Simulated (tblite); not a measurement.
**GFN1-xTB run of C2H4ClN (SMILES C/N=C/Cl)**

What is the electronic atomisation energy of C2H4ClN at GFN1-xTB? 

The results are computed with tblite 0.8.0.

12 further runs of the same task are left out: 12 set aside as unsound or not needed.

### Step 1. The system as given

C2H4ClN has 8 atoms, charge 0, and is taken as a singlet. SMILES: `C/N=C/Cl`. Geometry: optimised at GFN1-xTB.

Bond lengths: C1–N2 1.449 Å, N2–C3 1.256 Å, C3–Cl4 1.715 Å, C1–H5 1.096 Å, C1–H6 1.090 Å, C1–H7 1.090 Å, C3–H8 1.094 Å. Angles: C1–N2–C3 118.1°, N2–C3–Cl4 119.9°, N2–C1–H5 112.6°, N2–C1–H6 107.9°, N2–C1–H7 107.9°, N2–C3–H8 126.0°, Cl4–C3–H8 114.2°, H5–C1–H6 109.9°, H5–C1–H7 109.9°, H6–C1–H7 108.7°.

### Step 2. The harmonic vibrations at GFN1-xTB

start.xyz reads:

```xyz
8
start geometry
C      0.014525     1.073765     0.254502
N      0.350351    -0.303169     0.554963
C     -0.004248    -1.189799    -0.261374
Cl     0.369364    -2.834950     0.049136
H     -0.528318     1.177921    -0.691589
H     -0.593573     1.456123     1.074641
H      0.943266     1.643271     0.213530
H     -0.551357    -1.023163    -1.193810
```

xtb_job.py reads:

```python
"""GFN1-xTB harmonic vibrations"""
import json
import numpy as np
from tblite.interface import Calculator
from tblite.interface import symbols_to_numbers
from ase.data import atomic_masses

symbols = list(map(str, np.loadtxt("start.xyz", skiprows=2, usecols=0, dtype=str, ndmin=1)))
numbers = np.array(symbols_to_numbers(symbols))
positions = np.loadtxt("start.xyz", skiprows=2, usecols=(1, 2, 3), ndmin=2) / 0.529177210903

xtb = Calculator("GFN1-xTB", numbers, positions, charge=0, uhf=0)
xtb.set("verbosity", 0)
xtb.set("accuracy", 0.01)
result = xtb.singlepoint()
h = 0.005  # bohr
n = positions.size
H, D = np.zeros((n, n)), np.zeros((n, 3))
for a in range(n):
    g, d = [], []
    for sign in (1, -1):
        x = positions.ravel().copy()
        x[a] += sign * h
        xtb.update(x.reshape(-1, 3))
        y = xtb.singlepoint()
        g.append(y.get('gradient').ravel())
        d.append(y.get('dipole'))
    H[a], D[a] = (g[0] - g[1]) / (2 * h), (d[0] - d[1]) / (2 * h)
mass = np.repeat(atomic_masses[numbers], 3)
H = (H + H.T) / 2 / np.sqrt(np.outer(mass, mass))
# project out translations and rotations
com = positions - atomic_masses[numbers] @ positions / atomic_masses[numbers].sum()
T = [np.tile(v, len(numbers)) for v in np.eye(3)] + [np.cross(com, v).ravel() for v in np.eye(3)]
U, sv, _ = np.linalg.svd((np.array(T) * np.sqrt(mass)).T)
Q = U[:, (sv > 1e-3 * sv.max()).sum():]
w, V = np.linalg.eigh(Q.T @ H @ Q)
freq = np.sign(w) * np.sqrt(np.abs(w)) * 5140.487
inten = (((Q @ V).T / np.sqrt(mass)) @ D) ** 2
inten = inten.sum(axis=1) * 974.88
print(f"E = {result.get('energy'):.8f} Eh, max gradient {np.abs(result.get('gradient')).max():.2e} Eh/bohr")
print("mode   frequency/cm^-1   IR/(km/mol)")
for i, (v, s) in enumerate(zip(freq, inten), 1):
    print(f"{i:4d} {v:14.2f} {s:14.3f}")
zpe = freq[freq > 0].sum() / 2 / 219474.63
print(f"imaginary modes: {(freq < -10).sum()}, zero-point energy {zpe:.6f} Eh = {zpe * 2625.4996:.4f} kJ/mol")
out = {k: np.asarray(result.get(k)).tolist() for k in ("energy", "gradient", "charges", "dipole", "orbital-energies", "orbital-occupations")}
out.update(symbols=symbols, positions=(positions * 0.529177210903).tolist(), frequencies=freq.tolist(), intensities=inten.tolist(), zpe=zpe)
json.dump(out, open("results.json", "w"))
```

Started as:

```sh
$ python xtb_job.py
```

Output:

```text
E = -13.79225442 Eh, max gradient 2.92e-05 Eh/bohr
mode   frequency/cm^-1   IR/(km/mol)
   1         153.71         14.817
   2         230.36          0.171
   3         267.78          4.844
   4         436.66          4.640
   5         841.52          2.013
   6         877.92         69.793
   7        1031.70         34.780
   8        1088.68          2.290
   9        1122.81          3.745
  10        1271.77         54.944
  11        1371.77          2.251
  12        1450.40          6.968
  13        1456.87          8.652
  14        1682.18        155.102
  15        2949.80         49.858
  16        2977.45         34.642
  17        3055.86         12.444
  18        3075.83          8.836
imaginary modes: 0, zero-point energy 0.057736 Eh = 151.5851 kJ/mol
```

It took 0.33 s on 1 thread of Intel Xeon at 2.70GHz, shared host.

### Step 3. The C atom: a single-point energy at GFN1-xTB

xtb_job.py reads:

```python
import json
import numpy as np
from tblite.interface import Calculator

symbols = ["C"]
numbers = np.array([6])
positions = np.array([  # bohr
    [0.000000, 0.000000, 0.000000],
])

tb = Calculator("GFN1-xTB", numbers, positions, charge=0, uhf=2)
tb.set("verbosity", 0)
tb.set("accuracy", 0.1)
tb.add("spin-polarization", 1.0)
res = tb.singlepoint()

print(f"total energy: {res.get('energy') * 27.211386:.8f} eV")
eps = np.atleast_2d(res.get("orbital-energies")) * 27.211386
occ = np.atleast_2d(res.get("orbital-occupations"))
filled = occ.sum(axis=0) if eps.shape[0] == 1 else occ[0]
homo = np.nonzero(filled > 0.5)[0].max()
print(f"HOMO {eps[0, homo]:.4f} eV")
if homo + 1 < eps.shape[1]:
    print(f"LUMO {eps[0, homo + 1]:.4f} eV, gap {eps[0, homo + 1] - eps[0, homo]:.4f} eV")
mu = res.get("dipole") * 2.541746
print(f"Dipole moment: {np.linalg.norm(mu):.4f} D, components " + " ".join(f"{c:.4f}" for c in mu))
q = res.get("charges")
print("Charges:", " ".join(f"{s}{i + 1}={c:+.4f}" for i, (s, c) in enumerate(zip(symbols, q))))
out = {k: np.asarray(res.get(k)).tolist() for k in ("energy", "gradient", "charges", "dipole", "orbital-energies", "orbital-occupations")}
out.update(symbols=symbols, positions=(positions * 0.529177210903).tolist())
json.dump(out, open("results.json", "w"))
```

Run the same way, it converges to -1.78467 Eh (log not shown).

### Step 4. The Cl atom: a single-point energy at GFN1-xTB

run.py reads:

```python
import json
import numpy as np
from tblite.interface import Calculator

symbols = ["Cl"]
numbers = np.array([17])
positions = np.array([  # bohr
    [0.000000, 0.000000, 0.000000],
])

calculator = Calculator("GFN1-xTB", numbers, positions, charge=0, uhf=1)
calculator.set("verbosity", 0)
calculator.set("accuracy", 0.1)
calculator.add("spin-polarization", 1.0)
result = calculator.singlepoint()

print(f"Energy: {result.get('energy') * 2625.4996:.8f} kJ/mol")
eps = np.atleast_2d(result.get("orbital-energies")) * 27.211386
occ = np.atleast_2d(result.get("orbital-occupations"))
filled = occ.sum(axis=0) if eps.shape[0] == 1 else occ[0]
homo = np.nonzero(filled > 0.5)[0].max()
print(f"HOMO {eps[0, homo]:.4f} eV")
if homo + 1 < eps.shape[1]:
    print(f"LUMO {eps[0, homo + 1]:.4f} eV, gap {eps[0, homo + 1] - eps[0, homo]:.4f} eV")
mu = result.get("dipole") * 2.541746
print(f"Dipole moment: {np.linalg.norm(mu):.4f} D, components " + " ".join(f"{c:.4f}" for c in mu))
q = result.get("charges")
print("Charges:", " ".join(f"{s}{i + 1}={c:+.4f}" for i, (s, c) in enumerate(zip(symbols, q))))
out = {k: np.asarray(result.get(k)).tolist() for k in ("energy", "gradient", "charges", "dipole", "orbital-energies", "orbital-occupations")}
out.update(symbols=symbols, positions=(positions * 0.529177210903).tolist())
json.dump(out, open("results.json", "w"))
```

Run the same way, it converges to -4.17438 Eh (log not shown).

### Step 5. The H atom: the energy at GFN1-xTB

run.py reads:

```python
# GFN1-xTB single point
import json
import numpy as np
from tblite.interface import Calculator

symbols = ["H"]
numbers = np.array([1])
positions = np.array([
    [0.000000, 0.000000, 0.000000],
]) / 0.529177210903

calculator = Calculator("GFN1-xTB", numbers, positions, charge=0, uhf=1)
calculator.set("accuracy", 0.1)
calculator.add("spin-polarization", 1.0)
result = calculator.singlepoint()

print(f"E(total): {result.get('energy') * 2625.4996:.8f} kJ/mol")
eps = np.atleast_2d(result.get("orbital-energies")) * 27.211386
occ = np.atleast_2d(result.get("orbital-occupations"))
filled = occ.sum(axis=0) if eps.shape[0] == 1 else occ[0]
homo = np.nonzero(filled > 0.5)[0].max()
print("  MO   occupation   energy/eV")
for i in range(max(0, homo - 4), min(eps.shape[1], homo + 5)):
    print(f"{i + 1:4d} {filled[i]:10.4f} {eps[0, i]:12.4f}")
mu = result.get("dipole") * 2.541746
print(f"|mu|: {np.linalg.norm(mu):.4f} D, components " + " ".join(f"{c:.4f}" for c in mu))
q = result.get("charges")
print("Charges:", " ".join(f"{s}{i + 1}={c:+.4f}" for i, (s, c) in enumerate(zip(symbols, q))))
out = {k: np.asarray(result.get(k)).tolist() for k in ("energy", "gradient", "charges", "dipole", "orbital-energies", "orbital-occupations")}
out.update(symbols=symbols, positions=(positions * 0.529177210903).tolist())
json.dump(out, open("results.json", "w"))
```

Run the same way, it converges to -0.43724 Eh (log not shown).

### Step 6. The N atom: the energy at GFN1-xTB

start.xyz reads:

```xyz
1

N      0.000000     0.000000     0.000000
```

calc.py reads:

```python
# GFN1-xTB single point
import json
import numpy as np
from tblite.interface import Calculator
from tblite.interface import symbols_to_numbers

symbols = list(map(str, np.loadtxt("start.xyz", skiprows=2, usecols=0, dtype=str, ndmin=1)))
numbers = np.array(symbols_to_numbers(symbols))
positions = np.loadtxt("start.xyz", skiprows=2, usecols=(1, 2, 3), ndmin=2) / 0.529177210903

calculator = Calculator("GFN1-xTB", numbers, positions, charge=0, uhf=3)
calculator.set("accuracy", 0.1)
calculator.add("spin-polarization", 1.0)
wfn = calculator.singlepoint()

print(f"Total energy: {wfn.get('energy') * 2625.4996:.8f} kJ/mol")
eps = np.atleast_2d(wfn.get("orbital-energies")) * 27.211386
occ = np.atleast_2d(wfn.get("orbital-occupations"))
filled = occ.sum(axis=0) if eps.shape[0] == 1 else occ[0]
homo = np.nonzero(filled > 0.5)[0].max()
print(f"HOMO {eps[0, homo]:.4f} eV")
if homo + 1 < eps.shape[1]:
    print(f"LUMO {eps[0, homo + 1]:.4f} eV, gap {eps[0, homo + 1] - eps[0, homo]:.4f} eV")
mu = wfn.get("dipole") * 2.541746
print(f"dipole: {np.linalg.norm(mu):.4f} D, components " + " ".join(f"{c:.4f}" for c in mu))
q = wfn.get("charges")
print("Charges:", " ".join(f"{s}{i + 1}={c:+.4f}" for i, (s, c) in enumerate(zip(symbols, q))))
out = {k: np.asarray(wfn.get(k)).tolist() for k in ("energy", "gradient", "charges", "dipole", "orbital-energies", "orbital-occupations")}
out.update(symbols=symbols, positions=(positions * 0.529177210903).tolist())
json.dump(out, open("results.json", "w"))
```

Run the same way, it converges to -3.00978 Eh (log not shown).

### Step 7. Results

At GFN1-xTB:

| quantity | value |
| --- | --- |
| molecule: total energy | -13.79225 Eh |
| molecule: dipole moment | 2.82 D |
| molecule: HOMO energy | -11.76 eV |
| molecule: LUMO energy | -7.39 eV |
| molecule: HOMO–LUMO gap | 4.37 eV |
| molecule: largest force on an atom | 0.002 eV/Å |
| molecule: lowest harmonic wavenumber | 154 cm⁻¹ |
| molecule: highest harmonic wavenumber | 3076 cm⁻¹ |
| molecule: zero-point energy | 151.6 kJ/mol |
| C atom: total energy | -1.78467 Eh |
| C atom: dipole moment | 0.00 D |
| C atom: HOMO energy (as the program lists it) | -11.29 eV |
| C atom: largest force on an atom | 0.000 eV/Å |
| Cl atom: total energy | -4.17438 Eh |
| Cl atom: dipole moment | 0.00 D |
| Cl atom: HOMO energy (as the program lists it) | -13.32 eV |
| Cl atom: LUMO energy (as the program lists it) | -1.53 eV |
| Cl atom: largest force on an atom | 0.000 eV/Å |
| H atom: total energy | -0.43724 Eh |
| H atom: dipole moment | 0.00 D |
| H atom: HOMO energy (as the program lists it) | -12.87 eV |
| H atom: largest force on an atom | 0.000 eV/Å |
| N atom: total energy | -3.00978 Eh |
| N atom: dipole moment | 0.00 D |
| N atom: HOMO energy (as the program lists it) | -14.97 eV |
| N atom: largest force on an atom | 0.000 eV/Å |
| electronic atomisation energy | 35.097 eV |

What this shows: Taking the molecule apart into free atoms costs 35.10 eV (3386 kJ/mol), before zero-point energy and without spin-orbit coupling. Tight-binding and semi-empirical models aren't fitted to free atoms, so this value can be far from the true one. All 18 modes (molecule) are real, so the shape is a minimum at this level. Mulliken charges (molecule) run from -0.33 on N2 to +0.25 on C3.
